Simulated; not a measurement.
# HBr (singlet): trial inputs and their diagnosis

2 inputs are run for HBr (singlet) as typed; the log has to tell whether the result can be used and what must change.

The runs use an electronic-structure code, Gaussian basis; the settings change from run to run.

12 further runs of the same task are left out: 5 that didn't finish, 7 set aside as unsound or not needed.

### Step 1. The geometry

The geometry is a PBE0/def2-TZVP stationary point (not a proven minimum). No spin-orbit coupling is included. 

2 atoms, charge 0, spin multiplicity 1.

Atoms are counted from 1 here; the program's logs count them from 0.

Bond lengths: Br1–H2 1.421 Å.

### Step 2. Try 1

The input, in.yaml:

```yaml
crystal:
  periodic: [false, false, false]
  atoms:
    - {symbol: Br, position_ang: [0.000000, 0.000000, 0.000000]}
    - {symbol: H, position_ang: [0.000000, 0.000000, 1.420600]}
basis:
  gaussian: {orbitals: "6-31G*"}
correlation: {method: fic_mrcisd_q, electrons: outside_noble_gas, active_space: {window: {electrons: 2, orbitals: 2}, places: [1, 2]}}
```

Run with:

```sh
dft run in.yaml --threads 1 --pin off --events-out ev --progress --plain --max-ram 2393MiB
```

The log of the run:

```text
Error: invalid value for `correlation.active_space`: name one of window, places and ras
```

It took 0.03 s on 1 thread of Arm Neoverse V1, shared host.

What is wrong: The run was refused. The active space is defined twice. Cure: keep one definition.

### Step 3. Try 2

The input, in.yaml:

```yaml
crystal:
  periodic: [false, false, false]
  atoms:
    - {symbol: Br, position_ang: [0.000000, 0.000000, 0.000000]}
    - {symbol: H, position_ang: [0.000000, 0.000000, 1.420600]}
basis:
  gaussian: {orbitals: cc-pVDZ}
hamiltonian: {xc: pbe0}
correlation: {method: sc_nevpt2, electrons: outside_noble_gas, active_space: {window: {electrons: 2, orbitals: 2}}}
scf: {omitted_lower_state_checks: [cluster_reference]}
```

Same command.

The log of the run:

```text
Error: invalid value for `correlation.active_space`: it starts from restricted Hartree–Fock orbitals; set hamiltonian.xc: hf without magnetization.spin_polarized
```

Run time: 0.03 s. Hardware: 1 thread of Arm Neoverse V1, shared host.

**Diagnosis.** The run was refused. An active space is asked on a functional's orbitals. To mend it, start from Hartree-Fock.

### Step 4. How the runs ended

```
try                 level    ended                                                cause    time
  1  MRCISD+Q(2,2)/6-31G*  refused                    the active space is defined twice  0.03 s
  2   NEVPT2(2,2)/cc-pVDZ  refused  an active space is asked on a functional's orbitals  0.03 s
```

2 refused.
